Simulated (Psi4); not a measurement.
# CH6Sn (SMILES [CH3][SnH3]): a chain of runs, part 2 of 3

Psi4 1.11.

### 4 The doublet cation: a structure relaxation at UMP2/def2-SVPD (density fitting, density fitting for correlation) (run 3)

Contents of ch6sn.xyz:

```xyz
8
CH6Sn
C      1.109384     0.372548    -0.112025
Sn    -0.921523    -0.329834     0.082303
H      1.322451     0.636462    -1.157205
H      1.814267    -0.408906     0.204080
H      1.266138     1.261774     0.514193
H     -2.009325     0.887079    -0.415678
H     -1.155119    -1.713670    -0.888573
H     -1.246079    -0.732156     1.708640
```

Contents of run.py:

```python
import psi4

psi4.set_memory(1600000000)
psi4.set_num_threads(1)
psi4.core.set_output_file('psi4.out', False)

with open('ch6sn.xyz') as f:
    atoms = ''.join(f.readlines()[2:])
m = psi4.geometry('1 2\n' + atoms + 'symmetry c1')

psi4.set_options({
    'basis': 'def2-SVPD',
    'reference': 'uhf',
    'geom_maxiter': 50,
    'num_frozen_docc': 5,
})

E = psi4.optimize('mp2')
print('E =', round(E, 9))
m.save_xyz_file('final.xyz', False)
for k, v in sorted(psi4.core.scalar_variables().items()):
    print(f'{k:45s} {v:18.10f}')
```

Command:

```bash
python run.py
```

psi4.out:

```text
gradient() will perform analytic gradient computation.
    For method 'MP2', SCF Algorithm Type (re)set to DISK_DF.

   => Loading Basis Set <=

    Name: DEF2-SVPD
    Role: ORBITAL
    Keyword: BASIS

    !!!  WARNING: ECP capability is in beta. Please check occupations closely.  !!!

         ---------------------------------------------------------
                                   SCF
                              UHF Reference
                        1 Threads,   1525 MiB Core
         ---------------------------------------------------------

  ==> Geometry <==

    Molecular point group: c1
    Full point group: C1

    Geometry (in Angstrom), charge = 1, multiplicity = 2:

       Center              X                  Y                   Z               Mass
    ------------   -----------------  -----------------  -----------------  -----------------
         C            1.813902688681     0.627331784446    -0.173563599466    12.000000000000
         SN          -0.217004311319    -0.075050215554     0.020764400534   119.902201630000
         H            2.026969688681     0.891245784446    -1.218743599466     1.007825032230
[... 4 lines of this table left out ...]
         H           -0.541560311319    -0.477372215554     1.647101400534     1.007825032230

  Running in c1 symmetry.

  Rotational constants: A =      1.53387  B =      0.22616  C =      0.22616 [cm^-1]
  Rotational constants: A =  45984.15337  B =   6780.12602  C =   6780.12245 [MHz]
  Nuclear repulsion =   80.032159231561565

  Charge       = 1
  Multiplicity = 2
  Electrons    = 33
  Nalpha       = 17
  Nbeta        = 16

  ==> Algorithm <==

  SCF Algorithm Type is DISK_DF.
  DIIS enabled.
  MOM disabled.
  Fractional occupation disabled.
  Guess Type is SAD.
  Energy threshold   = 1.00e-10
  Density threshold  = 1.00e-10
  Integral threshold = 1.00e-12

  ==> Primary Basis <==

  Basis Set: DEF2-SVPD
    Blend: DEF2-SVPD
    Number of shells: 44
    Number of basis functions: 100
    Number of Cartesian functions: 105
    Spherical Harmonics?: true
    Max angular momentum: 2

  Core potential: DEF2-SVPD
    Number of shells: 4
    Number of ECP primitives: 18
    Number of ECP core electrons: 28
    Max angular momentum: 3

   => Loading Basis Set <=

    Name: (DEF2-SVPD AUX)
    Role: JKFIT
    Keyword: DF_BASIS_SCF

  ==> Integral Setup <==

  ==> DiskDFJK: Density-Fitted J/K Matrices <==

    J tasked:                  Yes
    K tasked:                  Yes
    wK tasked:                  No
    Integrals threads:           1
    Memory [MiB]:             1144
    Algorithm:                Core
    Integral Cache:           SAVE
    Schwarz Cutoff:          1E-12
    Fitting Condition:       1E-10

   => Auxiliary Basis Set <=

  Basis Set: (DEF2-SVPD AUX)
    Blend: DEF2-UNIVERSAL-JKFIT
    Number of shells: 107
    Number of basis functions: 401
    Number of Cartesian functions: 518
    Spherical Harmonics?: true
    Max angular momentum: 5

  Minimum eigenvalue in the overlap matrix is 5.6812711760E-04.
  Reciprocal condition number of the overlap matrix is 7.1923780524E-05.
    Using symmetric orthogonalization.

  ==> Pre-Iterations <==

  SCF Guess: Superposition of Atomic Densities via on-the-fly atomic UHF (no occupation information).

   -------------------------
    Irrep   Nso     Nmo
   -------------------------
     A        100     100
   -------------------------
    Total     100     100
   -------------------------

  ==> Iterations <==

                           Total Energy        Delta E     RMS |[F,P]|

   @DF-UHF iter SAD:  -252.96825732977811   -2.52968e+02   0.00000e+00
[... 1 line left out ...]
   @DF-UHF iter   2:  -254.22805850258206   -8.77733e-02   1.80130e-03 DIIS/ADIIS
[... 1 line left out ...]
   @DF-UHF iter   4:  -254.25238728921141   -4.48751e-03   2.36070e-04 DIIS/ADIIS
[... 1 line left out ...]
   @DF-UHF iter   6:  -254.25392984040960   -3.38144e-04   3.69474e-05 DIIS
[... 1 line left out ...]
   @DF-UHF iter   8:  -254.25405415149800   -4.46875e-05   3.19969e-05 DIIS
[... 1 line left out ...]
   @DF-UHF iter  10:  -254.25374020361213    2.27305e-04   2.21570e-05 DIIS
[... 1 line left out ...]
   @DF-UHF iter  12:  -254.25366129157848    1.00779e-05   8.82458e-06 DIIS
[... 1 line left out ...]
   @DF-UHF iter  14:  -254.25366874756818   -3.20020e-06   2.63652e-06 DIIS
[... 1 line left out ...]
   @DF-UHF iter  16:  -254.25366947293043   -9.45670e-08   3.85147e-07 DIIS
[... 1 line left out ...]
   @DF-UHF iter  18:  -254.25366947973896   -8.29118e-10   7.92024e-08 DIIS
[... 1 line left out ...]
   @DF-UHF iter  20:  -254.25366948004077   -6.81553e-11   1.55614e-08 DIIS
[... 1 line left out ...]
   @DF-UHF iter  22:  -254.25366948004816   -8.24230e-13   2.79782e-09 DIIS
[... 1 line left out ...]
   @DF-UHF iter  24:  -254.25366948004827   -1.42109e-13   8.58397e-10 DIIS
[... 1 line left out ...]
   @DF-UHF iter  26:  -254.25366948004810    5.68434e-14   5.86495e-10 DIIS
[... 1 line left out ...]
   @DF-UHF iter  28:  -254.25366948004816    8.52651e-14   5.83169e-10 DIIS
[... 1 line left out ...]
   @DF-UHF iter  30:  -254.25366948004813    2.55795e-13   3.13075e-10 DIIS
[... 1 line left out ...]
  Energy and wave function converged.
[... 4 lines left out ...]
   @S^2 Expected:                7.500000000E-01
[... 1 line left out ...]
   @S   Expected:                5.000000000E-01
[... 39 lines left out ...]
    Final Occupation by Irrep:
[... 10 lines left out ...]
    Nuclear Repulsion Energy =             80.0321592315615646
[... 1 line left out ...]
    Two-Electron Energy =                 247.3047065659216059
[... 24 lines left out ...]
 Dipole X            :        -19.8027155           19.5185397           -0.2841757
[... 1 line left out ...]
 Dipole Z            :          1.3371859           -1.8676908           -0.5305049
[... 51 lines left out ...]
  E_CONVERGENCE                 => 1e-08           !
[... 18 lines left out ...]
  MAX_MOGRAD_CONVERGENCE        => (empty)
[... 17 lines left out ...]
    Final Occupation by Irrep:
[... 10 lines left out ...]
    Nuclear Repulsion Energy =             76.7219235245940183
[... 1 line left out ...]
    Two-Electron Energy =                 244.0738208902992881
[... 24 lines left out ...]
 Dipole X            :        -17.8767085           18.0207857            0.1440772
[... 1 line left out ...]
 Dipole Z            :         11.5395858          -11.9918539           -0.4522680
[... 51 lines left out ...]
  E_CONVERGENCE                 => 1e-08           !
[... 18 lines left out ...]
  MAX_MOGRAD_CONVERGENCE        => (empty)
[... 32 lines left out ...]
  PCG_CONVERGENCE               => (empty)
[... 23 lines left out ...]
  R_CONVERGENCE                 => (empty)
[... 15 lines left out ...]
	Warning: cc_lambda option is changed to TRUE
	For this residual convergence, default PCG convergence is:     1.00e-07
	For this energy convergence, default residual convergence is:     3.16e-07

 ==============================================================================
 ==============================================================================
 ==============================================================================

                       DF-MP2

 ==============================================================================
 ==============================================================================
 ==============================================================================

	MO spaces...

	 FC   AOCC   BOCC  AVIR   BVIR   FV
	------------------------------------------
	  5    12    11    83     84     0
	Reading DF integrals from disk ...
	Number of basis functions in the DF-HF basis: 401
	Number of basis functions in the DF-CC basis: 332

	Minimum required memory for amplitudes:     22.71 MB

	Computing DF-MP2 energy using SCF MOs (Canonical DF-MP2)...
	=======================================================================
	Nuclear Repulsion Energy (a.u.)    :    76.72192352459402
	DF-HF Energy (a.u.)                :  -254.35334991126163
	REF Energy (a.u.)                  :  -254.35334991126163
	Alpha-Alpha Contribution (a.u.)    :    -0.02889145873880
	Alpha-Beta Contribution (a.u.)     :    -0.21202108076490
	Beta-Beta Contribution (a.u.)      :    -0.02380205034639
	Scaled_SS Correlation Energy (a.u.):    -0.01756450302840
	Scaled_OS Correlation Energy (a.u.):    -0.25442529691788
	DF-SCS-MP2 Total Energy (a.u.)     :  -254.62533971120791
	DF-SOS-MP2 Total Energy (a.u.)     :  -254.62897731625600
	DF-SCS(N)-MP2 Total Energy (a.u.)  :  -254.44609048725158
	DF-MP2 Correlation Energy (a.u.)   :    -0.26471458985010
	DF-MP2 Total Energy (a.u.)         :  -254.61806450111172
	=======================================================================

	Computing unrelaxed response density matrices...

	Forming independent-pairs...
	Number of alpha independent-pairs:1411
	Number of beta independent-pairs :1344
	Computing the generalized Fock matrix (GFM)...
	Computing the orbital gradient...
	Forming effective orbital gradient...
	Solving orbital Z-vector equations...

	            PCG Solver
	   ------------------------------
	Iter     RMS Z Vector        RMS Residual
	----    ---------------    ---------------
	  1         4.60e-04         3.81e-04
	  2         2.37e-04         1.60e-04
	  3         2.41e-04         1.46e-04
[... 7 lines of this table left out ...]
	 11         6.41e-08         3.57e-08

	Computing the relaxed PDMs and GFM...

	total time  =          1 seconds =       0.02 minutes

	Forming Gamma^tilde...
	Backtransforming OPDM, TPDM, and GFM to the AO basis...

	total time  =          0 seconds =       0.00 minutes
    Molecular point group: c1
    Full point group: C1

    Geometry (in Bohr), charge = 1, multiplicity = 2:

       Center              X                  Y                   Z
    ------------   -----------------  -----------------  -----------------
         C            3.370415402766     0.010496595215    -1.297764617854
         SN          -0.391139156649     0.058966971199     0.202715006589
         H            3.446830430786     1.072838088250    -3.076884604133
[... 4 lines of this table left out ...]
         H           -1.397133335043    -2.305153163975     2.163197738316

  -Total gradient:
     Atom            X                  Y                   Z
    ------   -----------------  -----------------  -----------------
       1        0.000043652325    -0.000032800756     0.000246490663
       2       -0.000001415624     0.000298121396    -0.000717417787
       3       -0.000082922878    -0.000084776377    -0.000088892061
[... 4 lines of this table left out ...]
       8       -0.000101324543    -0.000402618811    -0.000326062468

    			-----------------------------------------

    			 OPTKING 3.0: for geometry optimizations

    			        with contributions from

    			-----------------------------------------

	                            ===> Fragment 1 <==

	 Z (Atomic Numbers)          Masses                          Geom
	       6.000000            12.000000          3.37041540  0.01049660 -1.29776462
	      50.000000            119.902202        -0.39113916  0.05896697  0.20271501
	       1.000000             1.007825          3.44683043  1.07283809 -3.07688460
[... 4 lines of this table left out ...]
	       1.000000             1.007825         -1.39713334 -2.30515316  2.16319774

	 - Coordinate -           - BOHR/RAD -       - ANG/DEG -
	 R(1,2)           =         4.050072           2.143206
	 R(1,3)           =         2.073566           1.097284
	 R(1,4)           =         2.078461           1.099874
[... 24 lines of this table left out ...]
	 D(5,1,2,8)       =        -1.504048         -86.175603

	        --- Internal Coordinate Step in ANG or DEG, aJ/ANG or AJ/DEG ---
	-------------------------------------------------------------------------------
	           Coordinate      Previous         Force          Change          New
	           ----------      --------        ------          ------        ------
	               R(1,2)       2.14321        0.00039        0.00056       2.14377
	               R(1,3)       1.09728       -0.00025       -0.00018       1.09710
	               R(1,4)       1.09987       -0.00067        0.00012       1.09999
[... 24 lines of this table left out ...]
	           D(5,1,2,8)     -86.17560        0.00002        1.45494     -84.72066
	-------------------------------------------------------------------------------

	                                 ==> Convergence Check <==

	Measures of convergence in internal coordinates in au.

	Criteria marked as inactive (o), active & met (*), and active & unmet ( ).

	----------------------------------------------------------------------------------------------
	   Step    Total Energy     Delta E     Max Force     RMS Force      Max Disp      RMS Disp
	----------------------------------------------------------------------------------------------
	  Convergence Criteria     1.00e-06 *    3.00e-04 *             o    1.20e-03 *             o
	----------------------------------------------------------------------------------------------
	    50    -254.61806450   -1.43e-05      3.04e-03      7.80e-04 o    2.54e-02      1.12e-02 o  ~
	----------------------------------------------------------------------------------------------

Next Geometry in Ang
	Fragment 1 (Ang)

	    C   1.7824435547   0.0067990547  -0.6887444786
	   Sn  -0.2096178811   0.0326722425   0.1029338371
	    H   1.8299181706   0.5791306951  -1.6235231170
[... 4 lines of this table left out ...]
	    H  -0.7373093500  -1.2103382655   1.1520787293

    Structure for next step:
    Molecular point group: c1
    Full point group: C1

    Geometry (in Angstrom), charge = 1, multiplicity = 2:

    C            1.784803333706     0.005434434599    -0.684846274348
    SN          -0.207258102078     0.031307622396     0.106832041398
    H            1.832277949573     0.577766075054    -1.619624912716
[... 4 lines of this table left out ...]
    H           -0.734949570951    -1.211702885540     1.155976933543

PsiException: Could not converge geometry optimization in 50 iterations.

[set-up sections that repeat, and orbital energies of the middle runs, are left out above]
```

Run time: 3.7 min. Hardware: 1 thread of Intel Xeon 6975P-C (Granite Rapids), shared host; peak memory 0.79 GiB.

The run stopped without converging.

### 5 The doublet anion: the energy at UMP2/def2-SVPD (density fitting, core potential, density fitting for correlation) (run 4)

Contents of job.inp:

```
memory 1.6 GB

molecule {
  -1 2
  C      1.109384     0.372548    -0.112025
  Sn    -0.921523    -0.329834     0.082303
  H      1.322451     0.636462    -1.157205
  H      1.814267    -0.408906     0.204080
  H      1.266138     1.261774     0.514193
  H     -2.009325     0.887079    -0.415678
  H     -1.155119    -1.713670    -0.888573
  H     -1.246079    -0.732156     1.708640
  symmetry c1
}

set basis def2-SVPD
set reference uhf
set num_frozen_docc 5

energy('mp2')
```

Command:

```bash
psi4 job.inp job.out -n 1
```

job.out, shortened:

```text
[...]
    !!!  WARNING: ECP capability is in beta. Please check occupations closely.  !!!
[...]
  Running in c1 symmetry.
[...]
  Nuclear repulsion =   80.032159231561565
[...]
  Multiplicity = 2
[...]
  Nalpha       = 18
  Nbeta        = 17
[...]
    Number of basis functions: 100
[...]
   @DF-UHF iter   1:  -254.26793565434238   -1.29968e+00   6.21249e-03 ADIIS/DIIS
[...]
   @DF-UHF iter  25:  -254.57745731415477   -2.49543e-11   5.56840e-09 DIIS
[...]
   @S^2 Observed:                7.515944428E-01
[...]
  @DF-UHF Final Energy:  -254.57745731415477
   => Energetics <=
    Nuclear Repulsion Energy =             80.0321592315615646
    One-Electron Energy =                -594.9337793343908061
    Two-Electron Energy =                 260.3241627886744709
    Total Energy =                       -254.5774573141547990
  UHF NO Occupations:
  HONO-2 :   16  A 1.9997569
  HONO-1 :   17  A 1.9997553
[...]
```

It took 3.6 s on 1 thread of Intel Xeon 6975P-C (Granite Rapids), shared host; peak memory 0.23 GiB.

(Continued in part 3 of 3.)
